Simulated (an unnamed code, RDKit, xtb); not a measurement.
# Isomers of C5H2ClFO2, a sample narrowed down

A sample of isomers of C5H2ClFO2 is drawn. Aim: find which of them has the lowest free energy at 298.15 K, then its properties. The sample is small against all isomers, and the most stable one of this formula need not be in it.

Plan: many cheap relaxations first (GFN2-xTB), then density-functional screening, relaxation at PBE0-D3(BJ)/def2-SVP, vibrations (at GFN2-xTB) and a final energy. The numbers are computed, not measured.

## 1. Drawing up candidates

Isomers were taken from a list of plausible structures; this is a sample, not all of them. That gives 10 candidates.

```
label                              SMILES     spin
 c094                     O=c1occc(F)c1Cl  singlet
 c116                     O=C(F)c1occc1Cl  singlet
 c123                     O=c1oc(Cl)ccc1F  singlet
 c210                     O=c1occ(F)cc1Cl  singlet
 c288                     O=c1c(F)cocc1Cl  singlet
 c307                O=C=C(Cl)/C(C=O)=C\F  singlet
 c639                   O=c1cc(F)c(Cl)co1  singlet
 c668                   O=C(Cl)c1ccc(F)o1  singlet
 c747  O=C1C(=O)[C@@]2(F)[C@H](Cl)[C@H]12  singlet
 c885                   O=C(F)c1cc(Cl)co1  singlet
```

Candidates are built by distance geometry, with a force field where one applies, in up to four conformers (letters a to d).

## 2. First filter: tight binding

All 16 starts are relaxed the same way. One of them, c668a (taken from a list of plausible isomers, embedded by distance geometry and MMFF94), in full:

Input file start.xyz:

```xyz
11
c668a
C      1.199919     1.692313     0.814692
C      0.642012     0.696163    -0.068861
C     -0.287920    -0.260082     0.213491
C     -0.581600    -0.946365    -1.033723
C      0.212447    -0.316826    -1.949364
Cl     2.390053     2.758573     0.046657
F      0.324426    -0.659158    -3.252747
O      0.967672     1.690619     1.982342
O      0.967574     0.675533    -1.408925
H     -0.776672    -0.474977     1.179771
H     -1.226221    -1.769416    -1.222654
```

On the command line:

```sh
$ xtb start.xyz --gfn 2 --opt
```

What it wrote, shortened:

```text
* xtb version 6.7.1
[...]
          :  # basis functions                  44          :
[...]
          :  # electrons                        48          :
[...]
          :  Hamiltonian                  GFN2-xTB          :
[...]
          :  net charge                          0          :
          :  unpaired electrons                  0          :
[...]
   *** convergence criteria satisfied after 15 iterations ***
[...]
   *** GEOMETRY OPTIMIZATION CONVERGED AFTER 8 ITERATIONS ***
[...]
   *** convergence criteria satisfied after 3 iterations ***
[...]
         ::                     SUMMARY                     ::
         :::::::::::::::::::::::::::::::::::::::::::::::::::::
         :: total energy             -29.123872036114 Eh    ::
         :: gradient norm              0.000708289936 Eh/a0 ::
         :: HOMO-LUMO gap              3.335911533991 eV    ::
         ::.................................................::
         :: SCC energy               -29.377075565799 Eh    ::
         :: -> isotropic ES            0.043737012677 Eh    ::
         :: -> anisotropic ES          0.001558266560 Eh    ::
         :: -> anisotropic XC         -0.003036234414 Eh    ::
         :: -> dispersion             -0.009106707588 Eh    ::
         :: repulsion energy           0.253203529684 Eh    ::
         :: add. restraining           0.000000000000 Eh    ::
         :: total charge               0.000000000000 e     ::
         :::::::::::::::::::::::::::::::::::::::::::::::::::::
[...]
        24        2.0000           -0.4430146             -12.0550 (HOMO)
        25                         -0.3204221              -8.7191 (LUMO)
[...]
     #   Z          covCN         q      C6AA      α(0)
     1   6          2.726     0.299    21.930     7.666
     2   6          3.186     0.084    25.686     8.270
     3   6          3.049    -0.038    28.889     8.815
     4   6          3.000    -0.080    29.997     8.984
     5   6          2.989     0.298    21.948     7.685
     6  17          0.955    -0.131   103.243    15.545
     7   9          0.785    -0.165    10.882     3.897
     8   8          0.873    -0.300    19.775     5.962
     9   8          1.726    -0.146    16.504     5.485
    10   1          0.926     0.091     1.865     2.135
    11   1          0.927     0.088     1.901     2.156
[...]
     #   Z sym  total        # sym  WBO       # sym  WBO       # sym  WBO
 ---------------------------------------------------------------------------
     1   6      3.941 --     8      1.831     2      1.089     6      0.954
     2   6      3.894 --     3      1.483     1      1.089     9      1.075
                             5      0.112
     3   6      3.983 --     2      1.483     4      1.341    10      0.968
     4   6      3.972 --     5      1.486     3      1.341    11      0.968
     5   6      3.852 --     4      1.486     9      1.164     7      1.005
                             2      0.112
     6  17      1.199 --     1      0.954     8      0.179
     7   9      1.160 --     5      1.005
     8   8      2.166 --     1      1.831     6      0.179
     9   8      2.473 --     5      1.164     2      1.075
    10   1      0.992 --     3      0.968
    11   1      0.992 --     4      0.968
[...]
molecular dipole:
                 x           y           z       tot (Debye)
 q only:       -0.847      -1.032      -0.231
   full:       -0.709      -0.927      -0.401       3.136
molecular quadrupole (traceless):
[...]
          | TOTAL ENERGY              -29.123872036114 Eh   |
          | GRADIENT NORM               0.000708289936 Eh/α |
          | HOMO-LUMO GAP               3.335911533991 eV   |
           -------------------------------------------------
[...]
```

Hardware: 4 threads of Arm Neoverse V1, shared host.

## 3. The minima found

16 of the 16 relaxations converged. 16 distinct structures remain:

```
label  start                        SMILES after     spin  energy (kcal/mol)
c116a  drawn                     O=C(F)c1occc1Cl  singlet                0.0
c116b  drawn                     O=C(F)c1occc1Cl  singlet                0.6
c885b  drawn                   O=C(F)c1cc(Cl)co1  singlet                0.8
c885a  drawn                   O=C(F)c1cc(Cl)co1  singlet                1.0
c668a  drawn                   O=C(Cl)c1ccc(F)o1  singlet                2.6
c668b  drawn                   O=C(Cl)c1ccc(F)o1  singlet                3.1
c094a  drawn                     O=c1occc(F)c1Cl  singlet                5.3
c639a  drawn                   O=c1cc(F)c(Cl)co1  singlet                5.7
c210a  drawn                     O=c1occ(F)cc1Cl  singlet                6.3
c123a  drawn                     O=c1oc(Cl)ccc1F  singlet                6.5
c288a  drawn                     O=c1c(F)cocc1Cl  singlet               16.8
c307c  drawn                O=C=C(Cl)/C(C=O)=C\F  singlet               47.1
c307b  drawn                O=C=C(Cl)/C(C=O)=C\F  singlet               50.1
c307a  drawn                O=C=C(Cl)/C(C=O)=C\F  singlet               52.0
c307d  drawn                O=C=C(Cl)/C(C=O)=C\F  singlet               52.6
c747a  drawn  O=C1C(=O)[C@@]2(F)[C@H](Cl)[C@H]12  singlet               57.4
```

## 4. Single points on the low minima

A choice of the minima (the low ones first, few conformers of a pattern, up to a cap) and the lowest that fell apart get a single point at r2SCAN-D4/def2-SVP on the tight-binding geometry, and one at HF/STO-3G for comparison. The lowest singlets are also tried as triplets at the same geometry (label ending in t). The first, c116a:

Input file input.yaml:

```yaml
crystal:
  periodic: [false, false, false]
  atoms:
    - {symbol: C, position_ang: [-0.425212, 2.421825, -1.131433]}
    - {symbol: C, position_ang: [-0.732447, 1.296334, -0.279607]}
    - {symbol: C, position_ang: [-0.511749, -0.052171, 1.398609]}
    - {symbol: C, position_ang: [-1.590429, -0.524611, 0.705706]}
    - {symbol: C, position_ang: [-1.744100, 0.350070, -0.392194]}
    - {symbol: Cl, position_ang: [-2.916575, 0.272084, -1.606360]}
    - {symbol: F, position_ang: [0.651249, 3.114368, -0.662929]}
    - {symbol: O, position_ang: [-0.972444, 2.776270, -2.121214]}
    - {symbol: O, position_ang: [0.004901, 1.026553, 0.822023]}
    - {symbol: H, position_ang: [-0.040555, -0.404864, 2.295828]}
    - {symbol: H, position_ang: [-2.198327, -1.373876, 0.934838]}
basis:
  gaussian:
    orbitals: def2-SVP
hamiltonian:
  xc: {name: r2SCAN}
  dispersion: d4
scf:
  lower_state_search: off
```

On the command line:

```sh
$ dft run input.yaml --threads 4 --pin off --max-ram 7830MiB --events-out events.jsonl --progress --plain --runs-dir runs
```

What it wrote, shortened:

```text
Warning: RAYON_NUM_THREADS=4 ignored (pool sized by the plan → 4); use --threads N
Functional definition: r2SCAN
  name "r2SCAN"
[...]
1535 factors; their error is unknown
[...]
mean field -24530.58660370 eV, -901.4824302573 hartree, gradient 9.9e-6 eV, S^2 0.000000; 0 other end points of the search recorded, 0 dependent functions left out
reference -24530.58661071 eV, -901.4824305149 hartree; 37, 37 occupied and 103, 103 virtual orbitals, 1535 factors
Total energy: -24530.67504312 eV, -901.4856803458 hartree
Checks for a lower state left out: stability, starts, cluster_reference, orbital_swaps, neighbouring_geometries, increment
```

It took 1.9 s on 4 threads of Arm Neoverse V1, shared host; peak memory 0.19 GiB.

Relative energies in kcal/mol, each column from its lowest structure that stays in one piece:

```
 label             SMILES     spin  GFN2-xTB  HF/STO-3G  r2SCAN-D4/def2-SVP
 c885b  O=C(F)c1cc(Cl)co1  singlet       0.8        4.7                 0.0
 c885a  O=C(F)c1cc(Cl)co1  singlet       1.0        4.4                 0.2
 c116a    O=C(F)c1occc1Cl  singlet       0.0        6.2                 0.3
 c116b    O=C(F)c1occc1Cl  singlet       0.6        6.0                 0.3
 c668b  O=C(Cl)c1ccc(F)o1  singlet       3.1        0.0                 2.6
 c668a  O=C(Cl)c1ccc(F)o1  singlet       2.6        0.0                 2.8
 c094a    O=c1occc(F)c1Cl  singlet       5.3       11.7                 4.6
 c639a  O=c1cc(F)c(Cl)co1  singlet       5.7       11.5                 5.2
 c123a    O=c1oc(Cl)ccc1F  singlet       6.5       14.8                 5.8
 c210a    O=c1occ(F)cc1Cl  singlet       6.3       16.7                 9.5
 c288a    O=c1c(F)cocc1Cl  singlet      16.8       23.4                20.2
c116at    O=C(F)c1occc1Cl  triplet         –          –                74.2
c885bt  O=C(F)c1cc(Cl)co1  triplet         –          –                74.7
```

## 5. Relaxing the best candidates

6 candidates are relaxed at PBE0-D3(BJ)/def2-SVP (chosen among the lowest in one piece, one conformer a pattern). The first, c885b:

Input file input.yaml:

```yaml
crystal:
  periodic: [false, false, false]
  atoms:
    - {symbol: C, position_ang: [-1.619090, 0.660576, -1.120779]}
    - {symbol: C, position_ang: [-1.055660, -0.650832, -0.860284]}
    - {symbol: C, position_ang: [0.129842, -1.013916, -0.256109]}
    - {symbol: C, position_ang: [0.146177, -2.422387, -0.282578]}
    - {symbol: C, position_ang: [-1.020930, -2.812297, -0.897456]}
    - {symbol: Cl, position_ang: [1.368370, -3.443052, 0.324226]}
    - {symbol: F, position_ang: [-0.772505, 1.628459, -0.653171]}
    - {symbol: O, position_ang: [-2.632959, 0.967289, -1.643618]}
    - {symbol: O, position_ang: [-1.740162, -1.750417, -1.242294]}
    - {symbol: H, position_ang: [0.875617, -0.359871, 0.145880]}
    - {symbol: H, position_ang: [-1.410569, -3.784935, -1.124102]}
basis:
  gaussian: {orbitals: def2-SVP}
hamiltonian: {xc: pbe0, dispersion: d3bj}
scf: {lower_state_search: off}
relax: {f_tol: 0.006}
```

On the command line:

```sh
$ dft run input.yaml --threads 4 --pin off --max-ram 7830MiB --events-out events.jsonl --progress --plain --runs-dir runs
```

What it wrote, shortened:

```text
Warning: RAYON_NUM_THREADS=4 ignored (pool sized by the plan → 4); use --threads N
[...]
Functional definition: PBE0
  name "PBE0"
[...]
1546 factors; integrals over basis functions are off by at most 3.1e-4 eV
[...]
mean field -24520.51242246 eV, -901.1122109251 hartree, gradient 2.2e-6 eV, S^2 0.000000; 0 other end points of the search recorded, 0 dependent functions left out
[...]
reference -24520.51244323 eV, -901.1122116884 hartree; 37, 37 occupied and 103, 103 virtual orbitals, 1546 factors
relax step   1: F+E_penalty+E_count = -24520.77375194 eV  Δ(F+E_penalty+E_count) = +0.000e0 eV  max|allowed force component| = 9.223e-1 eV/Å  Δτ_max = 0.0000 Å  (18 SCF iters, accepted)
[...]
relax step   6: F+E_penalty+E_count = -24520.81031707 eV  Δ(F+E_penalty+E_count) = -5.094e-5 eV  max|allowed force component| = 1.632e-2 eV/Å  Δτ_max = 0.0014 Å  (16 SCF iters, accepted)
[...]
Atom 2 at     0.146336    -1.008915    -0.246969 Å, force    -0.001905     0.000633    -0.001019 eV/Å
Atom 3 at     0.146441    -2.428484    -0.282728 Å, force    -0.000810     0.000331    -0.000426 eV/Å
Atom 4 at    -1.021154    -2.804770    -0.897870 Å, force     0.001665     0.000910     0.000804 eV/Å
Atom 5 at     1.359707    -3.467998     0.320351 Å, force     0.000268    -0.001612     0.000138 eV/Å
Atom 6 at    -0.804799     1.638562    -0.673591 Å, force    -0.000233     0.000038    -0.000130 eV/Å
Atom 7 at    -2.648645     0.909188    -1.648620 Å, force     0.001026    -0.000771     0.000557 eV/Å
Atom 8 at    -1.728496    -1.723277    -1.237504 Å, force     0.002838    -0.002380     0.001444 eV/Å
Atom 9 at     0.908179    -0.352510     0.164737 Å, force    -0.000755    -0.000425    -0.000343 eV/Å
Atom 10 at    -1.442792    -3.776056    -1.141108 Å, force    -0.001207    -0.001965    -0.000620 eV/Å
Dipole moment:     0.328988    -0.472716     0.158759 e Å
Checks for a lower state left out: stability, starts, cluster_reference, orbital_swaps, neighbouring_geometries, increment
```

Run time: 16 s. Hardware: 4 threads of Arm Neoverse V1, shared host; peak memory 0.37 GiB.

Energy change by step (eV): 0.0000, -0.0258, -0.0353, -0.0361, -0.0365, -0.0366, -0.0366.

After the run. Bond lengths: C1–C2 1.458 Å, C2–C3 1.372 Å, C3–C4 1.420 Å, C4–C5 1.372 Å, C4–Cl6 1.708 Å, C1–F7 1.341 Å, C1–O8 1.184 Å, C2–O9 1.350 Å, C5–O9 1.336 Å, C3–H10 1.087 Å, C5–H11 1.086 Å. Some angles: C1–C2–C3 132.1°, C1–C2–O9 117.3°, C3–C2–O9 110.6°, C2–C1–F7 109.9°, C2–C1–O8 128.0°, F7–C1–O8 122.0°, C2–C3–C4 105.1°, C3–C4–C5 106.6°, C3–C4–Cl6 126.8°, C5–C4–Cl6 126.6°.

## 6. Ranking at PBE0-D3(BJ)/def2-SVP

```
label     spin  r2SCAN-D4/def2-SVP (kcal/mol)  PBE0-D3(BJ)/def2-SVP, relaxed (kcal/mol)  time
c885b  singlet                            0.0                                       0.0  16 s
c116a  singlet                            0.3                                       0.4  18 s
c668b  singlet                            2.6                                       3.5  17 s
c094a  singlet                            4.6                                       5.4  16 s
c639a  singlet                            5.2                                       6.0  14 s
c123a  singlet                            5.8                                       7.2  11 s
```

c885b: Bond lengths: C1–C2 1.458 Å, C2–C3 1.372 Å, C3–C4 1.420 Å, C4–C5 1.372 Å, C4–Cl6 1.708 Å, C1–F7 1.341 Å, C1–O8 1.184 Å, C2–O9 1.350 Å, C5–O9 1.336 Å, C3–H10 1.087 Å, C5–H11 1.086 Å. Some angles: C1–C2–C3 132.1°, C1–C2–O9 117.3°, C3–C2–O9 110.6°, C2–C1–F7 109.9°, C2–C1–O8 128.0°, F7–C1–O8 122.0°, C2–C3–C4 105.1°, C3–C4–C5 106.6°, C3–C4–Cl6 126.8°, C5–C4–Cl6 126.6°.

c116a: Bond lengths: C1–C2 1.455 Å, C3–C4 1.367 Å, C2–C5 1.380 Å, C4–C5 1.422 Å, C5–Cl6 1.698 Å, C1–F7 1.337 Å, C1–O8 1.186 Å, C2–O9 1.354 Å, C3–O9 1.336 Å, C3–H10 1.087 Å, C4–H11 1.087 Å. Some angles: C1–C2–C5 131.2°, C1–C2–O9 119.8°, C5–C2–O9 109.1°, C2–C1–F7 111.4°, C2–C1–O8 126.6°, F7–C1–O8 122.0°, C3–C4–C5 105.1°, C4–C3–O9 111.3°, C2–C5–C4 106.7°, C2–C5–Cl6 127.4°.

c668b: Bond lengths: C1–C2 1.450 Å, C2–C3 1.374 Å, C3–C4 1.419 Å, C4–C5 1.368 Å, C1–Cl6 1.790 Å, C5–F7 1.296 Å, C1–O8 1.187 Å, C2–O9 1.369 Å, C5–O9 1.319 Å, C3–H10 1.087 Å, C4–H11 1.086 Å. Some angles: C1–C2–C3 134.3°, C1–C2–O9 116.2°, C3–C2–O9 109.4°, C2–C1–Cl6 111.3°, C2–C1–O8 127.0°, Cl6–C1–O8 121.6°, C2–C3–C4 106.8°, C3–C4–C5 104.2°, C4–C5–F7 131.2°, C4–C5–O9 113.1°.

c094a: Bond lengths: C2–C3 1.351 Å, C3–C4 1.425 Å, C1–C5 1.459 Å, C4–C5 1.364 Å, C5–Cl6 1.707 Å, C4–F7 1.315 Å, C1–O8 1.192 Å, C1–O9 1.396 Å, C2–O9 1.330 Å, C2–H10 1.092 Å, C3–H11 1.089 Å. Some angles: C2–C3–C4 117.1°, C3–C2–O9 123.0°, C3–C4–C5 121.1°, C3–C4–F7 118.1°, C5–C4–F7 120.9°, C1–C5–C4 120.8°, C1–C5–Cl6 117.4°, C4–C5–Cl6 121.8°, C5–C1–O8 127.4°, C5–C1–O9 114.0°.

## 7. Are they minima? Harmonic frequencies

The lowest few in one piece go on as finalists (c123a drops out). In this search the thermal terms come from GFN2-xTB at its own nearest minimum. The first, c885b:

Input file start.xyz:

```xyz
11
c885b
C     -1.617228     0.669320    -1.119525
C     -1.029418    -0.636443    -0.847459
C      0.146336    -1.008915    -0.246969
C      0.146441    -2.428484    -0.282728
C     -1.021154    -2.804770    -0.897870
Cl     1.359707    -3.467998     0.320351
F     -0.804799     1.638562    -0.673591
O     -2.648645     0.909188    -1.648620
O     -1.728496    -1.723277    -1.237504
H      0.908179    -0.352510     0.164737
H     -1.442792    -3.776056    -1.141108
```

On the command line:

```sh
$ xtb start.xyz --gfn 2 --ohess tight
```

What it wrote, shortened:

```text
* xtb version 6.7.1
[...]
          :  # basis functions                  44          :
[...]
          :  # electrons                        48          :
[...]
          :  Hamiltonian                  GFN2-xTB          :
[...]
          :  net charge                          0          :
          :  unpaired electrons                  0          :
[...]
   *** convergence criteria satisfied after 14 iterations ***
[...]
   *** GEOMETRY OPTIMIZATION CONVERGED AFTER 7 ITERATIONS ***
[...]
   *** convergence criteria satisfied after 3 iterations ***
[...]
         ::                     SUMMARY                     ::
         :::::::::::::::::::::::::::::::::::::::::::::::::::::
         :: total energy             -29.126785867302 Eh    ::
         :: gradient norm              0.000146007063 Eh/a0 ::
         :: HOMO-LUMO gap              3.023450466070 eV    ::
         ::.................................................::
         :: SCC energy               -29.377782750723 Eh    ::
         :: -> isotropic ES            0.043526889185 Eh    ::
         :: -> anisotropic ES          0.000408928283 Eh    ::
         :: -> anisotropic XC         -0.002727125771 Eh    ::
         :: -> dispersion             -0.008990281567 Eh    ::
         :: repulsion energy           0.250996883421 Eh    ::
         :: add. restraining           0.000000000000 Eh    ::
         :: total charge               0.000000000000 e     ::
         :::::::::::::::::::::::::::::::::::::::::::::::::::::
[...]
        24        2.0000           -0.4321568             -11.7596 (HOMO)
        25                         -0.3210470              -8.7361 (LUMO)
[...]
molecular dipole:
                 x           y           z       tot (Debye)
 q only:        0.286      -0.962       0.124
   full:        0.544      -1.250       0.250       3.522
molecular quadrupole (traceless):
[...]
          | TOTAL ENERGY              -29.126785867314 Eh   |
          | TOTAL ENTHALPY            -29.057898755729 Eh   |
          | TOTAL FREE ENERGY         -29.100029335779 Eh   |
          | GRADIENT NORM               0.000146244523 Eh/α |
[...]
```

## 8. Thermal terms of the finalists

As xtb prints them, at 298.15 K, with its own treatment of low modes:

```
label             SMILES     spin  lowest mode (cm⁻¹)  zero-point (kcal/mol)  G − E (kcal/mol)
c885b  O=C(F)c1cc(Cl)co1  singlet                  70                   37.8              16.8
c116a    O=C(F)c1occc1Cl  singlet                  68                   37.9              16.9
c668b  O=C(Cl)c1ccc(F)o1  singlet                  56                   38.0              17.1
c094a    O=c1occc(F)c1Cl  singlet                  96                   37.6              17.1
c639a  O=c1cc(F)c(Cl)co1  singlet                  91                   37.6              17.0
```

## 9. Last filter: a higher level

Each finalist gets a single point at CCSD(T)/def2-SVP + MP2/def2-TZVPP - MP2/def2-SVP.

c885b, CCSD(T)/def2-SVP:

Input file input.yaml:

```yaml
basis:
  gaussian:
    orbitals: def2-SVP
crystal:
  periodic: [false, false, false]
  atoms:
    - {symbol: C, position_ang: [-1.617228, 0.669320, -1.119525]}
    - {symbol: C, position_ang: [-1.029418, -0.636443, -0.847459]}
    - {symbol: C, position_ang: [0.146336, -1.008915, -0.246969]}
    - {symbol: C, position_ang: [0.146441, -2.428484, -0.282728]}
    - {symbol: C, position_ang: [-1.021154, -2.804770, -0.897870]}
    - {symbol: Cl, position_ang: [1.359707, -3.467998, 0.320351]}
    - {symbol: F, position_ang: [-0.804799, 1.638562, -0.673591]}
    - {symbol: O, position_ang: [-2.648645, 0.909188, -1.648620]}
    - {symbol: O, position_ang: [-1.728496, -1.723277, -1.237504]}
    - {symbol: H, position_ang: [0.908179, -0.352510, 0.164737]}
    - {symbol: H, position_ang: [-1.442792, -3.776056, -1.141108]}
correlation:
  method: ccsd_t
  frozen_orbitals: {Cl: 5, C: 1, F: 1, O: 1, H: 0}
```

On the command line:

```sh
$ dft run input.yaml --threads 4 --pin off --max-ram 7830MiB --events-out events.jsonl --progress --plain --runs-dir runs
```

What it wrote, shortened:

```text
Warning: RAYON_NUM_THREADS=4 ignored (pool sized by the plan → 4); use --threads N
Functional definition: HF
  name "HF"
[...]
1382 factors; integrals over basis functions are off by at most 1.1e-3 eV
[...]
mean field -24453.55601118 eV, -898.6516081952 hartree, gradient 2.4e-6 eV, S^2 0.000000; 0 other end points of the search recorded, 0 dependent functions left out; unrestricted orbitals would lower it
13 core orbitals not correlated: weight in the atoms' cores, before any rotation towards them, 1.000 or more for the frozen orbitals, at most 0.000 for the correlated occupied ones
reference -24453.55601118 eV, -898.6516081952 hartree; 24, 24 occupied and 103, 103 virtual orbitals, 1382 factors
second order -35.75921297 eV of doubles, -0.00000000 eV of singles
cycle   1  -35.35274383 eV  change    4.1e-1 eV  update   1.6e-1
[...]
cycle  10  -36.53832314 eV  change   -6.0e-5 eV  update   2.3e-5
perturbative correction -1.33365843 eV, -0.0490110434 hartree
Total energy: -24491.42799275 eV, -900.0433778475 hartree
```

Wall time 34 s (4 threads of Arm Neoverse V1, shared host); peak memory 1.2 GiB.

[end of part 1 of 2]
